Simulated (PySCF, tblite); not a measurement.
**C₂H₇Ge₂N₃O₂: geometry, infrared bands and NMR shifts**

What infrared bands and NMR shifts should C₂H₇Ge₂N₃O₂ (`N#[C][Ge@H]([NH][GeH2][NH2])[C](=O)O`) show?

Programs: tblite 0.8.0 and PySCF 2.14.0, with density-fitted response routines of our own. Each step states its level of theory. These are calculated values for one molecule in the gas phase, unless marked as measured. Atoms count from 0, in the outputs and in this text.

## (1) Starting geometry

16 atoms, charge 0, multiplicity 1; geometry from: force field or distance geometry start.

Bonds of the start (Å): N0–C1 1.14, C1–Ge2 1.91, Ge2–N3 1.86, N3–Ge4 1.88, Ge4–N5 1.86, Ge2–C6 1.92, C6–O7 1.26, C6–O8 1.39, Ge2–H9 1.55, N3–H10 1.05, Ge4–H11 1.55, Ge4–H12 1.55, N5–H13 1.05, N5–H14 1.04, O8–H15 1.02.

## (2) Geometry optimisation with GFN2-xTB

Job settings and geometry (Å):

```
{"job": {"kind": "relax", "xc": "GFN2-xTB", "basis": "xTB"}, "charge": 0, "multiplicity": 1}
N     -2.023100     2.309600    -2.574400
C     -1.550600     1.771600    -1.686000
Ge    -0.741400     0.870500    -0.204800
N      0.797700     0.013000    -0.790700
Ge     1.639000    -0.693000     0.737900
N      2.221800     0.702300     1.817900
C     -1.995200    -0.398200     0.495500
O     -2.705500    -0.090900     1.492900
O     -2.124400    -1.649100    -0.104100
H     -0.398000     1.912700     0.889300
H      0.489900    -0.810200    -1.362400
H      2.853600    -1.546700     0.292100
H      0.646700    -1.586400     1.529700
H      2.916200     1.254500     1.255600
H      2.758400     0.275100     2.606000
H     -2.792700    -2.325900     0.261600
```

Run with:

```console
OMP_NUM_THREADS=1 python probes_run.py task.json out
```

One launch serves the whole session: the jobs run in the order shown.

What it wrote:

```text
step      E/eV     max force
  0    -776.35056    5.354
  1    -776.59456    5.333
  2    -776.77267    0.882
  3    -776.80602    1.178
  4    -776.88024    1.096
  5    -776.91859    0.573
  6    -776.95047    0.491
  7    -776.97285    0.601
  8    -777.00394    0.691
  9    -777.02207    0.352
 10    -777.03382    0.321
 11    -777.04431    0.331
 12    -777.05711    0.330
 13    -777.07029    0.287
 14    -777.08216    0.258
 15    -777.08959    0.167
 16    -777.09368    0.152
 17    -777.09711    0.152
 18    -777.10023    0.160
 19    -777.10253    0.162
 20    -777.10417    0.115
 21    -777.10540    0.113
 22    -777.10651    0.097
 23    -777.10780    0.146
 24    -777.10937    0.194
 25    -777.11160    0.192
 26    -777.11373    0.120
 27    -777.11511    0.089
 28    -777.11600    0.093
 29    -777.11701    0.140
 30    -777.11857    0.165
 31    -777.12065    0.145
 32    -777.12280    0.171
 33    -777.12463    0.157
 34    -777.12623    0.109
 35    -777.12763    0.102
 36    -777.12864    0.088
 37    -777.12927    0.085
 38    -777.12981    0.075
 39    -777.13049    0.090
 40    -777.13130    0.097
 41    -777.13210    0.070
 42    -777.13275    0.081
 43    -777.13337    0.082
 44    -777.13414    0.105
 45    -777.13522    0.091
 46    -777.13668    0.102
 47    -777.13741    0.140
 48    -777.13792    0.089
 49    -777.13846    0.074
 50    -777.13886    0.057
 51    -777.13923    0.102
 52    -777.13965    0.100
 53    -777.14005    0.079
 54    -777.14036    0.051
 55    -777.14057    0.032
 56    -777.14071    0.073
 57    -777.14090    0.075
 58    -777.14122    0.072
 59    -777.14160    0.072
 60    -777.14191    0.052
 61    -777.14211    0.037
 62    -777.14227    0.041
 63    -777.14249    0.050
 64    -777.14280    0.060
 65    -777.14309    0.043
 66    -777.14326    0.025
 67    -777.14335    0.023
 68    -777.14344    0.025
 69    -777.14355    0.028
 70    -777.14366    0.031
 71    -777.14376    0.028
 72    -777.14387    0.028
 73    -777.14400    0.037
 74    -777.14414    0.037
 75    -777.14430    0.042
 76    -777.14447    0.038
 77    -777.14466    0.038
 78    -777.14486    0.039
 79    -777.14508    0.052
 80    -777.14537    0.061
 81    -777.14586    0.065
 82    -777.14654    0.085
 83    -777.14718    0.069
 84    -777.14751    0.031
 85    -777.14760    0.021
 86    -777.14765    0.018
 87    -777.14771    0.023
 88    -777.14781    0.029
 89    -777.14793    0.020
 90    -777.14803    0.018
 91    -777.14809    0.016
 92    -777.14813    0.018
 93    -777.14818    0.020
 94    -777.14828    0.019
 95    -777.14846    0.030
 96    -777.14867    0.031
 97    -777.14885    0.024
 98    -777.14896    0.018
 99    -777.14902    0.019
100    -777.14910    0.026
101    -777.14923    0.038
102    -777.14945    0.056
103    -777.14974    0.062
104    -777.14999    0.058
105    -777.15016    0.028
106    -777.15025    0.030
107    -777.15029    0.018
108    -777.15035    0.018
109    -777.15047    0.026
110    -777.15054    0.020
111    -777.15059    0.018
112    -777.15062    0.010
113    -777.15063    0.009
```

Along the way: (not every step is listed)

| step | energy from step 0 (eV) | largest force (eV/Å) |
| --- | --- | --- |
| 0 | 0.0000 | 5.3540 |
| 1 | -0.2440 | 5.3331 |
| 2 | -0.4221 | 0.8820 |
| 3 | -0.4555 | 1.1782 |
| 4 | -0.5297 | 1.0961 |
| 5 | -0.5680 | 0.5731 |
| 6 | -0.5999 | 0.4910 |
| 7 | -0.6223 | 0.6014 |
| 8 | -0.6534 | 0.6912 |
| 18 | -0.7497 | 0.1600 |
| 28 | -0.7654 | 0.0930 |
| 38 | -0.7793 | 0.0751 |
| 48 | -0.7874 | 0.0892 |
| 58 | -0.7907 | 0.0722 |
| 68 | -0.7929 | 0.0247 |
| 78 | -0.7943 | 0.0390 |
| 88 | -0.7973 | 0.0289 |
| 98 | -0.7984 | 0.0177 |
| 108 | -0.7998 | 0.0178 |
| 109 | -0.7999 | 0.0258 |
| 110 | -0.8000 | 0.0203 |
| 111 | -0.8000 | 0.0182 |
| 112 | -0.8001 | 0.0101 |
| 113 | -0.8001 | 0.0093 |

Distances of close pairs at the start and the end, largest changes first:

| bond | before (Å) | after (Å) | change (Å) |
| --- | --- | --- | --- |
| Ge2–C6 | 1.916 | 2.007 | +0.090 |
| C6–O7 | 1.262 | 1.196 | -0.066 |
| C6–O8 | 1.393 | 1.330 | -0.063 |
| Ge4–N5 | 1.858 | 1.799 | -0.060 |
| N3–Ge4 | 1.882 | 1.828 | -0.054 |
| Ge4–H12 | 1.552 | 1.506 | -0.047 |
| Ge2–H9 | 1.550 | 1.503 | -0.046 |
| O8–H15 | 1.019 | 0.975 | -0.044 |

The next job starts from the end point, and lists it.

## (3) Harmonic vibrations with GFN2-xTB

Job settings and geometry (Å):

```
{"job": {"kind": "ir", "xc": "GFN2-xTB", "basis": "xTB"}, "charge": 0, "multiplicity": 1}
N     -1.816708     1.904824    -2.756035
C     -1.422174     1.508621    -1.757208
Ge    -0.779782     0.810465    -0.076774
N      0.733499    -0.089655    -0.510754
Ge     1.899402    -0.806884     0.701199
N      2.227752     0.550167     1.835000
C     -2.249101    -0.336512     0.666554
O     -2.830034    -0.180536     1.700591
O     -2.493338    -1.329018    -0.184942
H     -0.438740     1.950626     0.841680
H      0.678058    -0.597546    -1.382474
H      3.038118    -1.329602    -0.150891
H      1.320326    -1.911421     1.544888
H      2.531783     1.419995     1.418584
H      2.803882     0.357108     2.641798
H     -3.210542    -1.911687     0.124995
```

What it wrote:

```text
mode    cm-1     km/mol
  1       7.4      0.84
  2      22.2      2.73
  3      41.4      0.76
  4      61.6      3.70
  5      68.7      4.65
  6      95.4      3.44
  7     130.2      2.41
  8     196.6      6.08
  9     220.2     12.89
 10     234.7     21.16
 11     303.5      2.44
 12     316.9      2.60
 13     327.7     13.29
 14     371.4    152.90
 15     448.4      6.65
 16     464.5     61.10
 17     473.7     57.44
 18     505.3     18.76
 19     551.4    259.53
 20     599.9     40.53
 21     616.1    138.27
 22     636.8     77.57
 23     650.9     54.14
 24     671.4    294.30
 25     673.9    137.09
 26     697.1    132.85
 27     733.6    247.07
 28     799.0    145.76
 29     828.9    112.24
 30    1092.7    134.24
 31    1105.3    236.87
 32    1189.3     47.53
 33    1479.1     44.65
 34    1780.2    407.01
 35    1870.2    372.07
 36    1944.2    448.44
 37    1971.8    342.55
 38    2333.7     43.83
 39    3348.7     12.54
 40    3406.4      0.45
 41    3416.1      3.07
 42    3449.2      0.50
```

The strongest bands and the atoms that carry them (share of the mass-weighted mode):

| cm⁻¹ | km/mol | atoms |
| --- | --- | --- |
| 551 | 259.5 | N3 25 %, N5 20 %, H13 14 %, H14 11 % |
| 671 | 294.3 | H11 38 %, N3 27 % |
| 734 | 247.1 | N3 47 %, H11 15 % |
| 1105 | 236.9 | O8 46 %, C6 24 %, H15 18 % |
| 1780 | 407.0 | C6 59 %, O7 38 % |
| 1870 | 372.1 | H11 95 % |
| 1944 | 448.4 | H12 94 % |
| 1972 | 342.6 | H9 97 % |

## (4) NMR shieldings: PBE0/pcSseg-1

Same as in step 3 but for these lines:

```diff
@@ -1,2 +1,2 @@
-{"job": {"kind": "ir", "xc": "GFN2-xTB", "basis": "xTB"}, "charge": 0, "multiplicity": 1}
+{"job": {"kind": "nmr", "xc": "PBE0", "basis": "pcSseg-1"}, "charge": 0, "multiplicity": 1}
 N     -1.816708     1.904824    -2.756035
```

Level: GIAO PBE0/pcSseg-1 NMR shielding, non-relativistic, gas phase.

What it wrote:

```text
coarse grid: 68216 points
cycle   1  E = -4547.4089774201  dE = -2.225e-02  |g| = 1.620e+00  |ddm| = 4.072e+00
cycle   2  E = -4546.7198151768  dE =  6.892e-01  |g| = 2.448e+00  |ddm| = 2.240e+00
cycle   3  E = -4547.6507892866  dE = -9.310e-01  |g| = 6.191e-01  |ddm| = 1.735e+00
cycle   4  E = -4547.7184022059  dE = -6.761e-02  |g| = 1.694e-01  |ddm| = 3.970e-01
cycle   5  E = -4547.7225910494  dE = -4.189e-03  |g| = 7.387e-02  |ddm| = 1.235e-01
cycle   6  E = -4547.7235643107  dE = -9.733e-04  |g| = 2.207e-02  |ddm| = 5.093e-02
cycle   7  E = -4547.7236534028  dE = -8.909e-05  |g| = 8.077e-03  |ddm| = 1.588e-02
cycle   8  E = -4547.7236646638  dE = -1.126e-05  |g| = 1.433e-03  |ddm| = 5.312e-03
cycle   9  E = -4547.7236650268  dE = -3.630e-07  |g| = 6.737e-04  |ddm| = 1.573e-03
final grid: 141488 points
cycle  10  E = -4547.7237005108  dE =  1.070e-07  |g| = 1.115e-03  |ddm| = 1.843e-03
cycle  11  E = -4547.7236999259  dE =  5.849e-07  |g| = 2.034e-03  |ddm| = 2.152e-03
cycle  12  E = -4547.7237007569  dE = -8.310e-07  |g| = 1.909e-04  |ddm| = 1.404e-03
cycle  13  E = -4547.7237007635  dE = -6.560e-09  |g| = 2.333e-05  |ddm| = 1.143e-04
cycle  14  E = -4547.7237007636  dE = -9.004e-11  |g| = 9.874e-06  |ddm| = 2.119e-05
converged SCF energy = -4547.7237007636

GIAO shielding tensors (ppm)
atom      isotropic    diamagn.    paramagn.     s11        s22        s33       span
  0 N      -91.311     337.411    -428.722   -295.054   -283.584    304.706    599.761
  1 C       64.178     263.107    -198.929    -51.048    -47.509    291.092    342.140
  2 Ge    1461.209    2754.056   -1292.846   1328.253   1452.535   1602.839    274.586
  3 N      251.614     331.178     -79.564    223.050    250.758    281.034     57.983
  4 Ge    1352.287    2755.500   -1403.212   1277.963   1322.889   1456.009    178.046
  5 N      260.733     316.881     -56.148    216.337    261.793    304.068     87.731
  6 C        9.438     254.386    -244.948    -93.141     47.649     73.807    166.949
  7 O     -161.117     401.107    -562.224   -454.871   -254.414    225.933    680.805
  8 O      106.540     392.241    -285.700    -60.132    146.255    233.497    293.629
  9 H       26.361      28.154      -1.793     18.997     22.933     37.153     18.156
 10 H       31.547      34.818      -3.271     21.271     28.908     44.462     23.192
 11 H       26.197      28.305      -2.108     19.006     20.938     38.646     19.640
 12 H       26.569      29.357      -2.788     19.812     21.896     37.999     18.187
 13 H       31.630      31.017       0.613     23.349     28.666     42.874     19.525
 14 H       31.718      28.438       3.280     23.293     26.312     45.549     22.256
 15 H       24.965      28.741      -3.776     18.113     22.745     34.036     15.923
```

It took 3.5 min on 1 thread of Intel Xeon at 2.50GHz, shared host; peak memory 1.1 GiB.

Shifts follow as δ = σ(reference) − σ, with reference shieldings (ppm) from runs at the same level and on the same kind of geometry: ¹H TMS 31.72, ¹³C TMS 186.9, ¹⁵N NH3 267.7, ¹⁷O H2O 336.1, ⁷³Ge GeMe4 1331. The references are single molecules in the gas phase, so shifts against H2O, NH3, PH3, H3PO4 or CFCl3 are not on the usual liquid scales and can be off by tens of ppm. Atoms listed in one row are averaged.

| atoms | environment | σ (ppm) | δ (ppm) |
| --- | --- | --- | --- |
| C6 | carbonyl carbon | 9.4 | 177.5 |
| C1 | nitrile carbon | 64.2 | 122.7 |
| H15 | hydrogen on an acid hydroxyl oxygen | 24.96 | 6.75 |
| H11 | hydrogen on a germanium bonded to 2 N | 26.20 | 5.52 |
| H9 | hydrogen on a germanium bonded to 2 C, N | 26.36 | 5.36 |
| H12 | hydrogen on a germanium bonded to 2 N | 26.57 | 5.15 |
| H10 | hydrogen on a nitrogen bonded to 2 Ge | 31.55 | 0.17 |
| H13, H14 | hydrogen on a nitrogen bonded to Ge | 31.67 | 0.04 |
| N0 | nitrile nitrogen | -91.3 | 359.0 |
| N3 | nitrogen bonded to 2 Ge, H | 251.6 | 16.1 |
| N5 | nitrogen bonded to Ge, 2 H | 260.7 | 7.0 |
| Ge4 | germanium bonded to 2 N, 2 H | 1352 | -21 |
| Ge2 | germanium bonded to 2 C, N, H | 1461 | -130 |
| O7 | carbonyl oxygen | -161.1 | 497.2 |
| O8 | acid hydroxyl oxygen | 106.5 | 229.5 |

The run also stored atomic charges by several schemes (e):

| atoms | Mulliken | IAO | Hirshfeld | ESP fit |
| --- | --- | --- | --- | --- |
| N0 | -0.23 | -0.20 | -0.20 | -0.41 |
| C1 | -0.19 | -0.13 | -0.04 | 0.24 |
| Ge2 | 1.00 | 0.87 | 0.45 | 0.28 |
| N3 | -0.95 | -0.87 | -0.33 | -0.68 |
| Ge4 | 0.79 | 0.89 | 0.42 | 0.67 |
| N5 | -0.68 | -0.82 | -0.32 | -0.90 |
| C6 | 0.18 | 0.30 | 0.13 | 0.60 |
| O7 | -0.37 | -0.42 | -0.26 | -0.49 |
| O8 | -0.35 | -0.47 | -0.17 | -0.59 |

Mayer bond orders: N0–C1 2.96, C1–Ge2 0.77, Ge2–N3 0.92, N3–Ge4 0.83, Ge4–N5 0.95, Ge2–C6 0.71, C6–O7 1.92, C6–O8 1.11.

## (5) Results

```
                                                              quantity                                   value
                             strongest single infrared mode (GFN2-xTB)                   1944 cm⁻¹, 448 km/mol
                                          zero-point energy (GFN2-xTB)                           57.4 kcal/mol
                                ¹³C shifts against TMS (PBE0/pcSseg-1)                        177.5, 122.7 ppm
¹H shifts against TMS (PBE0/pcSseg-1, means over atoms taken as alike)  6.75, 5.52, 5.36, 5.15, 0.17, 0.04 ppm
                                ¹⁵N shifts against NH3 (PBE0/pcSseg-1)                    359.0, 16.1, 7.0 ppm
                             ⁷³Ge shifts against GeMe4 (PBE0/pcSseg-1)                           -21, -130 ppm
                                ¹⁷O shifts against H2O (PBE0/pcSseg-1)                        497.2, 229.5 ppm
```

The optimisation took 113 steps and gained 0.800 eV; among the close pairs (by a distance rule), Ge2–C6 changed most, from 1.916 to 2.007 Å. No mode is imaginary among the 42: a minimum at this level. The strongest single mode, at 1944 cm⁻¹, moves mainly H12. Unscaled tight-binding wavenumbers are off by several per cent, some by more. Its intensities can rank the bands wrongly. At PBE0/pcSseg-1: The widest tensor belongs to O7: span 681 ppm, with a paramagnetic part of -562 ppm. Spin-orbit coupling is left out, which matters for shieldings and couplings at and beside the heavy atoms.
